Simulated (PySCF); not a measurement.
# AlNH2BrCl (SMILES [NH2][Al]([Cl])[Br]): HF/STO-3G

What is the vertical singlet–triplet gap of AlNH2BrCl at HF/STO-3G? The job is set up through a Python script.

The calculation is run with PySCF 2.14.0.

## (1) The system as given

AlNH2BrCl has 6 atoms, charge 0, and is taken as a singlet. As SMILES, `[NH2][Al]([Cl])[Br]`. The coordinates come from a PBE0-D4/def2-TZVP relaxation.

Bond lengths: N1–Al2 1.747 Å, Al2–Cl3 2.083 Å, Al2–Br4 2.240 Å, N1–H5 1.007 Å, N1–H6 1.006 Å. Angles: N1–Al2–Cl3 119.9°, N1–Al2–Br4 120.0°, Cl3–Al2–Br4 120.1°, Al2–N1–H5 124.4°, Al2–N1–H6 124.3°, H5–N1–H6 111.3°.

## (2) A single-point energy at HF/STO-3G

Input file geometry.xyz:

```xyz
6
AlBrClH2N
N     -0.060200     1.030300    -0.052300
Al     0.078100    -0.708400     0.049200
Cl     1.403900    -1.566700     1.407100
Br    -1.169000    -2.010900    -1.279100
H      0.466800     1.676700     0.511400
H     -0.677500     1.514900    -0.682400
```

Input file job.py:

```python
# [NH2][Al]([Cl])[Br]
from pyscf import gto

mol = gto.Mole()
mol.atom = 'geometry.xyz'
mol.basis = 'sto-3g'
mol.max_memory = 1860
mol.verbose = 3
mol.build()

mf = mol.RHF()
mf.conv_tol = 1e-10
mf.kernel()
if not mf.converged:
    mf = mf.newton().run(mf.mo_coeff, mf.mo_occ)

e_final = mf.e_tot
print(f'total energy: {e_final:.8f} hartree')
```

Started as:

```sh
OMP_NUM_THREADS=1 python job.py
```

Log:

```text
converged SCF energy = -3293.37675138388
total energy: -3293.37675138 hartree
```

Wall time 1 s (1 thread of Intel Xeon Platinum 8375C at 2.90GHz (Ice Lake), shared host); peak memory 0.12 GiB.

## (3) The triplet, same level

Input file calc.py:

```python
from pyscf import gto, scf

mol = gto.M(
    atom='''
N   -0.060200   1.030300  -0.052300
Al   0.078100  -0.708400   0.049200
Cl   1.403900  -1.566700   1.407100
Br  -1.169000  -2.010900  -1.279100
H    0.466800   1.676700   0.511400
H   -0.677500   1.514900  -0.682400
''',
    spin=2,
    basis='sto-3g',
    max_memory=1860,
    verbose=3,
)

hf = scf.UHF(mol)
hf.conv_tol = 1e-10
hf.kernel()
if not hf.converged:
    hf = hf.newton().run(hf.mo_coeff, hf.mo_occ)

etot = hf.e_tot
print('Final energy', etot)
```

Started as:

```sh
OMP_NUM_THREADS=1 python calc.py
```

Log:

```text
WARN: HOMO -0.0398212198758396 >= LUMO -0.388281113530512

WARN: HOMO -0.0012938751821151 >= LUMO -0.00967237147543376

converged SCF energy = -3293.11708715516  <S^2> = 2.0102187  2S+1 = 3.0068047
Final energy -3293.117087155156
```

Run time: 0.99 s. Hardware: 1 thread of Intel Xeon Platinum 8375C at 2.90GHz (Ice Lake), shared host; peak memory 0.1 GiB.

## (4) Outcome

Level: HF/STO-3G.

```
                                        quantity           value
                           singlet: total energy  -3293.37675 Eh
                          singlet: dipole moment          3.12 D
                            singlet: HOMO energy        -8.56 eV
                            singlet: LUMO energy         7.77 eV
                          singlet: HOMO–LUMO gap        16.33 eV
                           triplet: total energy  -3293.11709 Eh
                          triplet: dipole moment          9.63 D
     triplet: HOMO energy (highest over α and β)         0.06 eV
      triplet: LUMO energy (lowest over α and β)         2.81 eV
                                   triplet: ⟨S²⟩           2.010
vertical energy of the triplet above the singlet        7.066 eV
```

**Reading.** At this shape the triplet lies 7.07 eV (682 kJ/mol) above the singlet. In a minimal basis such a difference can be off by several eV, whatever the method. Mulliken charges (singlet) run from -0.65 on N1 to +1.15 on Al2; they depend strongly on the basis. Mulliken charges (triplet) run from -0.58 on Cl3 to +0.87 on Al2.
